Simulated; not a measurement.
**HfPdSe3: one candidate of a structure search**

Aim: relax a trial structure of HfPdSe3 and see where it ends.

Computed with an electronic-structure code (DFT PBE, scalar-relativistic, plane waves, PAW, unless a step's input says otherwise).

1 further run of the same task is left out (set aside as unsound or not needed).

**1. The system as given**

It takes space group Pm-3m (No. 221, cubic). Conventional cell: a = 5.182 Å, b = 5.182 Å, c = 5.182 Å, α = 90.00°, β = 90.00°, γ = 90.00°. Hf (site symmetry m-3m) has 6 Se at 2.59 Å as nearest neighbours. Pd (site symmetry m-3m) has 12 Se at 3.66 Å as nearest neighbours. Around Se (site symmetry 4/mmm) lie 2 Hf at 2.59 Å and 4 Pd at 3.66 Å.

Structure file:

```
CELL_PARAMETERS angstrom
5.18211 0.00000 0.00000
0.00000 5.18211 0.00000
0.00000 0.00000 5.18211
ATOMIC_POSITIONS crystal
Hf 0.00000 0.00000 0.00000
Pd 0.50000 0.50000 0.50000
Se 0.50000 0.00000 0.00000
Se 0.00000 0.50000 0.00000
Se 0.00000 0.00000 0.50000
```

A structure generator made this guess: random cell by space group and Wyckoff sites (Pm-3m, No. 221). Its size is a rough estimate.

**2. Probe: one point on a coarse mesh**

Input file input.yaml:

```yaml
crystal:
  lattice:
    - [5.18211155, 0.0, 0.0]
    - [0.0, 5.18211155, 0.0]
    - [0.0, 0.0, 5.18211155]
  atoms:
    - { symbol: Hf, position: [0.0, 0.0, 0.0] }
    - { symbol: Pd, position: [0.5, 0.5, 0.5] }
    - { symbol: Se, position: [0.5, 0.0, 0.0] }
    - { symbol: Se, position: [0.0, 0.5, 0.0] }
    - { symbol: Se, position: [0.0, 0.0, 0.5] }
basis:
  ecutwfc: 420
kpoints:
  mp_grid: { grid: [4, 4, 4] }
hamiltonian:
  xc: pbe
scf:
  occupations: { method: gaussian, width: 0.1 }
  lower_state_search: "off"
output:
  forces: true
  stress: true
  eigenvalues: true
```

Command:

```sh
> dft run input.yaml --threads 1 --pin off --max-ram 2048MiB --backend cpu --events-out ev --progress --plain --runs-dir out
```

What it wrote, shortened:

```text
[...]
SCF converged after 8 iterations
Free energy (F): -39101.704415 eV
[...]
E sigma→0 (E₀):  -39101.676032 eV
Entropy (-TS):   -0.056766 eV (-11.353 meV/atom)
Fermi energy:    8.200594 eV
[...]
--- Forces (eV/Å), atoms counted from 1 ---
  atom   1  Hf     0.00000000     0.00000000     0.00000000
  atom   2  Pd     0.00000000    -0.00000000     0.00000000
  atom   3  Se     0.00000000    -0.00000000     0.00000000
  atom   4  Se     0.00000000    -0.00000000     0.00000000
  atom   5  Se     0.00000000    -0.00000000     0.00000000
[...]
--- Stress (GPa, compression-positive) ---
       -1.134946      -0.000000       0.000000
       -0.000000      -1.134946       0.000000
        0.000000       0.000000      -1.134946
  P = ⅓ Tr σ = -1.1349 GPa (-11.349 kbar)
--- Band table (eV; the first three rows and the last of 10) ---
[...]
```

It took 1.9 s on 1 thread of AMD EPYC 9R45 (Zen 5), shared host; peak memory 0.5 GiB.

From the probe: pressure -1.1 GPa, largest force 0.00 eV/Å, gap on this mesh none (metal). A cheap, loose relaxation comes first.

**3. Spin check on a coarse mesh**

input.yaml: that of step 2 with these lines changed.

```diff
@@ -7,3 +7,3 @@
     - { symbol: Hf, position: [0.0, 0.0, 0.0] }
-    - { symbol: Pd, position: [0.5, 0.5, 0.5] }
+    - { symbol: Pd, position: [0.5, 0.5, 0.5], spin: 1.0 }
     - { symbol: Se, position: [0.5, 0.0, 0.0] }
@@ -24 +24,4 @@
   eigenvalues: true
+  populations: true
+magnetization:
+  spin_polarized: true
```

Command:

```sh
> dft run input.yaml --threads 1 --pin off --max-ram 2048MiB --backend cpu --events-out ev --progress --plain --runs-dir out
```

What it wrote, shortened:

```text
[...]
SCF converged after 20 iterations
Magnetization: 1.5417 μB (46.7708 up, 45.2292 down)
Absolute magnetization: 1.6444 μB (∫|ρ↑−ρ↓|, with the PAW one-centre terms)
Spin contamination: 0.0054 ħ² per cell (⟨S²⟩ above its minimum at these occupations)
Per-site moments (μB) at R_I (Å): [(-0.028992348718755532, 1.0688105071875), (0.5522292967546749, 1.5115263148714289), (0.23237657511759358, 1.0688105071875), (0.23237657511759338, 1.0688105071875), (0.2323765751175935, 1.0688105071875)]
Free energy (F): -39101.725258 eV
[...]
E sigma→0 (E₀):  -39101.712554 eV
Entropy (-TS):   -0.025408 eV (-5.082 meV/atom)
Fermi energy:    8.200234 eV
[...]
--- Forces (eV/Å), atoms counted from 1 ---
  atom   1  Hf    -0.00000000     0.00000000     0.00000000
  atom   2  Pd     0.00000000    -0.00000000    -0.00000000
  atom   3  Se    -0.00000000     0.00000000     0.00000000
  atom   4  Se    -0.00000000     0.00000000     0.00000000
  atom   5  Se    -0.00000000     0.00000000     0.00000000
[...]
--- Stress (GPa, compression-positive) ---
       -0.978145       0.000000      -0.000000
        0.000000      -0.978145       0.000000
       -0.000000       0.000000      -0.978145
  P = ⅓ Tr σ = -0.9781 GPa (-9.781 kbar)
--- Band table (eV; the first three rows and the last of 20) ---
[...]
--- Löwdin populations: 5 sites ---
  site symbol       q [e]    m [muB]
     0     Hf     25.4891    -0.0793
     1     Pd     17.4103     0.5133
     2     Se     16.3004     0.3696
     3     Se     16.3004     0.3696
     4     Se     16.3004     0.3696
  spilling = 0.002167 (of n_electrons = 92.000000)
```

Run time: 7.2 s. Hardware: 1 thread of AMD EPYC 9R45 (Zen 5), shared host; peak memory 0.55 GiB.

By site:

```csv
atom,moment in the atom's sphere (μB),Löwdin electrons
Hf1,-0.03,25.49
Pd2,0.55,17.41
Se3,0.23,16.30
Se4,0.23,16.30
Se5,0.23,16.30
```

The Löwdin counts miss 0.20 of the 92 electrons, which the atomic orbitals do not span, so they are no charges.

The same cell is solved with trial moments on Pd. The largest site moment that stays is 0.55 μB and the cell's total 1.54 μB. The workflow keeps spin only above 0.25 μB on a site, so spin is kept from here on.

**4. Rough relaxation on the coarse mesh**

input.yaml: that of step 3 with these lines changed.

```diff
@@ -27 +27,6 @@
   spin_polarized: true
+relax:
+  adjacent_minimum: "off"
+  f_tol: 0.04
+  max_steps: 70
+  cell: { stress_tol: 0.4 }
```

Command:

```sh
> dft run input.yaml --threads 1 --pin off --max-ram 2048MiB --backend cpu --events-out ev --progress --plain --runs-dir out
```

What it wrote, shortened:

```text
Warning: RAYON_NUM_THREADS=1 ignored (pool sized by the plan → 1); use --threads N
[...]
Pseudopotentials: kind: paw
Pseudopotential: Hf, paw, valence charge 26, recommended cutoff 420 eV (normal), Hf.paw
Pseudopotential: Pd, paw, valence charge 18, recommended cutoff 420 eV (normal), Pd.paw
Pseudopotential: Se, paw, valence charge 16, recommended cutoff 420 eV (normal), Se.paw
Functional definition: PBE
[...]
Crystal: 5 atoms, lattice volume = 139.162 Å³
Basis set: ecut = 420 eV, 2721 PW (Γ), exchange–correlation on 72×72×72 points (8 copies of the dense FFT grid, shifted against one another)
Bands: 56, of which v1, the nominal top of the filled ones, is band 46 counted from 1 (45 counted from 0)
Symmetry: 48 space group operations
Space group: Pm-3m (ITA 221), of the structure as read, at distance tolerance 5.2e-5 Å
[...]
  F+E_penalty+E_count = -39101.73206165 eV   max|allowed force component| = 1.483e-29 eV/Å   (the final SCF, on the basis selected at the relaxed cell)
  cell:  # Å, volume = 136.0729 Å³
    - [5.143481976072652, 5.938283995193977e-34, -3.2098832406453924e-34]
    - [3.370377402677663e-34, 5.143481976072652, 6.419766481290787e-35]
    - [-6.419766481290787e-35, 6.419766481290787e-35, 5.143481976072652]
  atoms:
    - { symbol: Hf, position: [2.923643914196763e-34, -2.1060146839552954e-35, -1.6104818171422847e-35] }
    - { symbol: Pd, position: [0.5, 0.5, 0.5] }
    - { symbol: Se, position: [0.5, 1.8334716072081398e-34, -1.6104818171422852e-35] }
    - { symbol: Se, position: [1.2388321670325255e-36, 0.5, 2.4776643340650536e-36] }
    - { symbol: Se, position: [-4.075757829537013e-34, -2.1060146839552954e-35, 0.5] }
--- Löwdin populations: 5 sites ---
  site symbol       q [e]    m [muB]
     0     Hf     25.5210    -0.0747
     1     Pd     17.4106     0.5028
     2     Se     16.2895     0.3613
     3     Se     16.2895     0.3613
     4     Se     16.2895     0.3613
  spilling = 0.002172 (of n_electrons = 92.000000)
```

Wall time 15 s (1 thread of AMD EPYC 9R45 (Zen 5), shared host); peak memory 0.58 GiB.

Relaxation path:

```csv
step,energy from step 1 (eV/cell),largest force component (eV/Å),pressure (GPa),volume (Å³)
1,0.0000,0.0000,-0.98,139.16
2,-0.0073,0.0000,0.30,136.07
3,-0.0068,0.0000,0.30,136.07
```

Step 1 is the start. Step 3 repeats the geometry before it on a plane-wave basis chosen anew for that cell, so its energy need not be comparable with the rows above.

|  | before | after | change |
| --- | --- | --- | --- |
| a (Å) | 5.182 | 5.143 | -0.7 % |
| b (Å) | 5.182 | 5.143 | -0.7 % |
| c (Å) | 5.182 | 5.143 | -0.7 % |
| volume (Å³/atom) | 27.83 | 27.21 | -2.2 % |
| shortest distance (Å) | 2.591 | 2.572 | -0.7 % |
| space group (0.01 Å) | Pm-3m | Pm-3m | same |

Forces and stress were held to the start's 48 operations: a distortion of lower symmetry was not tested.

By site:

```csv
atom,moment in the atom's sphere (μB),Löwdin electrons
Hf1,-0.03,25.52
Pd2,0.54,17.41
Se3,0.23,16.29
Se4,0.23,16.29
Se5,0.23,16.29
```

The Löwdin counts miss 0.20 of the 92 electrons, which the atomic orbitals do not span, so they are no charges.

**5. Full relaxation**

The end of the coarse run is made exact in the group found at a tolerance of 0.06 Å and reduced to its primitive cell.

Input file input.yaml:

```yaml
crystal:
  lattice:
    - [5.1434819761, 0.0, 0.0]
    - [0.0, 5.1434819761, 0.0]
    - [0.0, 0.0, 5.1434819761]
  atoms:
    - { symbol: Hf, position: [0.0, 0.0, 0.0] }
    - { symbol: Pd, position: [0.5, 0.5, 0.5], spin: 0.6 }
    - { symbol: Se, position: [0.5, 0.0, 0.0], spin: 0.25 }
    - { symbol: Se, position: [0.0, 0.5, 0.0], spin: 0.25 }
    - { symbol: Se, position: [0.0, 0.0, 0.5], spin: 0.25 }
basis:
  ecutwfc: 420
kpoints:
  mp_grid: { grid: [8, 8, 8] }
hamiltonian:
  xc: pbe
scf:
  occupations: { method: gaussian, width: 0.1 }
output:
  forces: true
  stress: true
  eigenvalues: true
  populations: true
magnetization:
  spin_polarized: true
relax:
  adjacent_minimum: "off"
  f_tol: 0.01
  max_steps: 80
  cell: { stress_tol: 0.05 }
```

Command:

```sh
> dft run input.yaml --threads 1 --pin off --max-ram 2048MiB --backend cpu --events-out ev --progress --plain --runs-dir out
```

What it wrote, shortened:

```text
Warning: RAYON_NUM_THREADS=1 ignored (pool sized by the plan → 1); use --threads N
[...]
[... 5 set-up lines as earlier in the session ...]
[...]
Crystal: 5 atoms, lattice volume = 136.073 Å³
Basis set: ecut = 420 eV, 2601 PW (Γ), exchange–correlation on 72×72×72 points (8 copies of the dense FFT grid, shifted against one another)
Bands: 57, of which v1, the nominal top of the filled ones, is band 46 counted from 1 (45 counted from 0)
[... 1 set-up line as earlier in the session ...]
Space group: Pm-3m (ITA 221), of the structure as read, at distance tolerance 5.1e-5 Å
[...]
       -0.000000       0.022418       0.000000
        0.000000       0.000000       0.022418
  P = ⅓ Tr σ = 0.0224 GPa (0.224 kbar)
--- Band table (eV; the first three rows and the last of 70) ---
[...]
--- Relaxed structure (1 steps of the walk, 1 accepted, 1 SCFs on fresh bases) ---
  F+E_penalty+E_count = -39101.79215883 eV   max|allowed force component| = 6.495e-30 eV/Å   (the final SCF, on the basis selected at the relaxed cell)
  cell:  # Å, volume = 136.0729 Å³
    - [5.1434819761, 0.0, 0.0]
    - [0.0, 5.1434819761, 0.0]
    - [0.0, 0.0, 5.1434819761]
  atoms:
    - { symbol: Hf, position: [0.0, 0.0, 0.0] }
    - { symbol: Pd, position: [0.5, 0.5, 0.5] }
    - { symbol: Se, position: [0.5, 0.0, 0.0] }
    - { symbol: Se, position: [0.0, 0.5, 0.0] }
    - { symbol: Se, position: [0.0, 0.0, 0.5] }
--- Löwdin populations: 5 sites ---
  site symbol       q [e]    m [muB]
     0     Hf     25.5314    -0.0339
     1     Pd     17.4204     0.3549
     2     Se     16.2831     0.1646
     3     Se     16.2831     0.1646
     4     Se     16.2831     0.1646
  spilling = 0.002164 (of n_electrons = 92.000000)
```

Run time: 35 s. Hardware: 1 thread of AMD EPYC 9R45 (Zen 5), shared host; peak memory 0.78 GiB.

The steps of the relaxation:

```csv
step,E - E(step 1) (eV/cell),largest force component (eV/Å),pressure (GPa),volume (Å³)
1,0.0000,0.0000,0.02,136.07
2,0.0000,0.0000,0.02,136.07
```

Step 1 is the start. Step 2 repeats the geometry before it on a plane-wave basis chosen anew for that cell, so its energy need not be comparable with the rows above.

|  | before | after | change |
| --- | --- | --- | --- |
| a (Å) | 5.143 | 5.143 | 0.0 % |
| b (Å) | 5.143 | 5.143 | 0.0 % |
| c (Å) | 5.143 | 5.143 | 0.0 % |
| volume (Å³/atom) | 27.21 | 27.21 | 0.0 % |
| shortest distance (Å) | 2.572 | 2.572 | 0.0 % |
| space group (0.01 Å) | Pm-3m | Pm-3m | same |

The run keeps the 48 symmetry operations of the start, so it could not have lowered the symmetry.

Site by site:

```csv
atom,moment in the atom's sphere (μB),Löwdin electrons
Hf1,-0.01,25.53
Pd2,0.38,17.42
Se3,0.10,16.28
Se4,0.10,16.28
Se5,0.10,16.28
```

The Löwdin counts miss 0.20 of the 92 electrons, which the atomic orbitals do not span, so they are no charges.

**6. Changed: lower_state_search standard**

input.yaml: that of step 5 with these lines changed.

```diff
@@ -19,13 +19,8 @@
   occupations: { method: gaussian, width: 0.1 }
+  lower_state_search: standard
 output:
   forces: true
+  eigenvalues: true
   stress: true
-  eigenvalues: true
-  populations: true
 magnetization:
   spin_polarized: true
-relax:
-  adjacent_minimum: "off"
-  f_tol: 0.01
-  max_steps: 80
-  cell: { stress_tol: 0.05 }
```

Command:

```sh
> dft run input.yaml --threads 1 --pin off --max-ram 2048MiB --backend cpu --events-out ev --progress --plain --runs-dir out
```

What it wrote, shortened:

```text
Warning: RAYON_NUM_THREADS=1 ignored (pool sized by the plan → 1); use --threads N
[...]
[... 5 set-up lines as earlier in the session ...]
[...]
Crystal: 5 atoms, lattice volume = 136.073 Å³
Basis set: ecut = 420 eV, 2601 PW (Γ), exchange–correlation on 72×72×72 points (8 copies of the dense FFT grid, shifted against one another)
Bands: 57, of which v1, the nominal top of the filled ones, is band 46 counted from 1 (45 counted from 0)
[... 2 set-up lines as earlier in the session ...]
[...]
Spin contamination: 0.0022 ħ² per cell (⟨S²⟩ above its minimum at these occupations)
Per-site moments (μB) at R_I (Å): [(-0.012258530607933896, 1.0608431575706252), (0.379743320109411, 1.5002587809870762), (0.10245960538306285, 1.0608431575706252), (0.1024596053830631, 1.0608431575706252), (0.10245960538306306, 1.0608431575706252)]
Free energy (F): -39101.792159 eV
[...]
E sigma→0 (E₀):  -39101.774288 eV
Entropy (-TS):   -0.035741 eV (-7.148 meV/atom)
Fermi energy:    8.507298 eV
[...]
--- Forces (eV/Å), atoms counted from 1 ---
  atom   1  Hf    -0.00000000    -0.00000000     0.00000000
  atom   2  Pd     0.00000000    -0.00000000    -0.00000000
  atom   3  Se     0.00000000    -0.00000000     0.00000000
  atom   4  Se     0.00000000    -0.00000000     0.00000000
  atom   5  Se     0.00000000     0.00000000     0.00000000
[...]
--- Stress (GPa, compression-positive) ---
        0.022449      -0.000000      -0.000000
        0.000000       0.022449       0.000000
        0.000000       0.000000       0.022449
  P = ⅓ Tr σ = 0.0224 GPa (0.224 kbar)
--- Band table (eV; the first three rows and the last of 70) ---
[...]
```

It took 21 s on 1 thread of AMD EPYC 9R45 (Zen 5), shared host; peak memory 0.76 GiB.

```csv
run,ending,energy change,pressure (GPa),gap (eV),abs. moment (μB),force (eV/Å),cycles,time
step 5,converged,0,0.0,0.00,0.86,0.00,-,35 s
variant,converged,0.0 meV/atom,0.0,0.00,0.86,0.00,19,21 s
```

The changed input (search for lower states) leaves the energy the same to the digits printed.

**7. Outcome**

```
                              quantity                                                                      value
symmetry at the end (tolerance 0.05 Å)                                                space group Pm-3m (No. 221)
                     conventional cell  a = 5.143 Å, b = 5.143 Å, c = 5.143 Å, α = 90.00°, β = 90.00°, γ = 90.00°
                                volume                                                              27.21 Å³/atom
              energy over the elements                                                              -0.06 eV/atom
                       gap on the mesh                                                               none (metal)
                          total moment                                                               0.82 μB/cell
```

In words: The space group Pm-3m (No. 221) is kept, and the volume per atom shrinks by 2.2 % from the first guess. It lies below the elements, which doesn't yet make it stable: competing phases were not computed in this session. No finished test with a distortion of lower symmetry is shown, so the end may be a saddle point. The runs treat Hf without spin-orbit coupling. Other magnetic orders were not searched.
